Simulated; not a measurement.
This was printed by a script on the DFT code, driven from Python, for a single point in a Gaussian basis of CH8BNSi, SMILES BN[SiH2]C. What did the script look like? Settings: LC-wPBE, cc-pVDZ basis, multiplicity 1.

```xyz
12

B     0.2855   -0.1855    2.2846
N    -0.2782   -0.6897    0.9471
Si    0.0652    0.5238   -0.3341
C    -0.4070   -0.1074   -1.9784
H     1.3908    0.0733    2.4105
H    -0.5107    0.0198    3.1742
H     0.3108   -1.5409    0.7370
H     1.5878    0.7748   -0.3820
H    -0.5918    1.8016    0.0201
H    -0.2504    0.6317   -2.7374
H     0.0311   -1.0688   -2.1849
H    -1.5563   -0.2879   -1.9227
```

`python run_energy.py` gives:
```text
reference energy    -11206.657763 eV
total energy        -11206.657763 eV
occupied (up, down): [20, 20]  virtual: [80, 80]  frozen: 0
mean field: -411.8370767 Ha, <S^2> = 0.0000, stability: minimum
Alpha     -15.063 eV  occupation 2
Alpha     -14.991 eV  occupation 2
Alpha     -14.244 eV  occupation 2
Alpha     -13.400 eV  occupation 2
Alpha     -12.842 eV  occupation 2
Alpha     -12.125 eV  occupation 2
Alpha     -11.557 eV  occupation 2
Alpha      -9.694 eV  occupation 2
Alpha       1.049 eV  occupation 0
Alpha       3.638 eV  occupation 0
Alpha       4.046 eV  occupation 0
Alpha       4.985 eV  occupation 0
Alpha       5.087 eV  occupation 0
Alpha       5.648 eV  occupation 0
Alpha       5.843 eV  occupation 0
```

The script that was run (others could print the same):

`run_energy.py`:
```python
"""Single point of CH8BNSi in a Gaussian basis."""

from dataclasses import dataclass
from pathlib import Path
import warnings

import dft as az


@dataclass
class Settings:
    basis: str = "cc-pVDZ"
    functional: str = "LC-wPBE"


settings = Settings()

warnings.simplefilter("ignore", az.DeckWarning)

mol = (
    az.Crystal.molecule()
    .atom("B", (0.2855, -0.1855, 2.2846))
    .atom("N", (-0.2782, -0.6897, 0.9471))
    .atom("Si", (0.0652, 0.5238, -0.3341))
    .atom("C", (-0.407, -0.1074, -1.9784))
    .atom("H", (1.3908, 0.0733, 2.4105))
    .atom("H", (-0.5107, 0.0198, 3.1742))
    .atom("H", (0.3108, -1.5409, 0.737))
    .atom("H", (1.5878, 0.7748, -0.382))
    .atom("H", (-0.5918, 1.8016, 0.0201))
    .atom("H", (-0.2504, 0.6317, -2.7374))
    .atom("H", (0.0311, -1.0688, -2.1849))
    .atom("H", (-1.5563, -0.2879, -1.9227))
)

base = (
    mol.calculation()
    .basis(gaussian=settings.basis)
    .functional(settings.functional)
    .orbitals()
)
done = base.run(threads=1, pin="off", runs_dir="ch8bnsi_runs")
r = done.report

print("reference energy %16.6f eV" % r["reference_energy_ev"])
print("total energy     %16.6f eV" % r["free_energy_ev"])
print("occupied (up, down):", r["n_occupied"], " virtual:", r["n_virtual"], " frozen:", r["n_frozen"])

state = r["mean_field"]["state"]
print(f"mean field: {state['energy']['hartree']:.7f} Ha, <S^2> = {abs(state['spin_squared']):.4f}, stability: {state.get('stability', {}).get('kind')}")

lines = Path(r["orbitals_path"]).read_text().splitlines()
field_of = lambda key: [line.split("=")[1].strip() for line in lines if line.startswith(key)]
orbitals = [(27.211386 * float(e), s, float(n)) for e, s, n in zip(field_of("Ene="), field_of("Spin="), field_of("Occup="))]
homo = max(e for e, _, n in orbitals if n > 0.5)
lumo = min(e for e, _, n in orbitals if n < 0.5)
for e, spin, n in sorted(orbitals):
    if homo - 6 < e < lumo + 5:
        print(f"{spin:6s} {e:10.3f} eV  occupation {n:.0f}")
```

Caveats:
- The settings weren't tested for convergence.
- The geometry is a force-field or estimated start, not a minimum of this method, and the basis set is short of its limit.
- Alpha marks a spatial orbital of a restricted run, filled by both spins.
- Levels such as HOMO and LUMO are orbital energies: with these approximate functionals they aren't the ionisation energy and electron affinity, and their gap isn't the fundamental gap.
- The whole script took 4.2 s on 1 thread of Intel(R) Xeon(R) Platinum 8488C (Sapphire Rapids) (shared host), peak memory 0.23 GiB.

(Lines on the test bed's own set-up are left out of the output.)
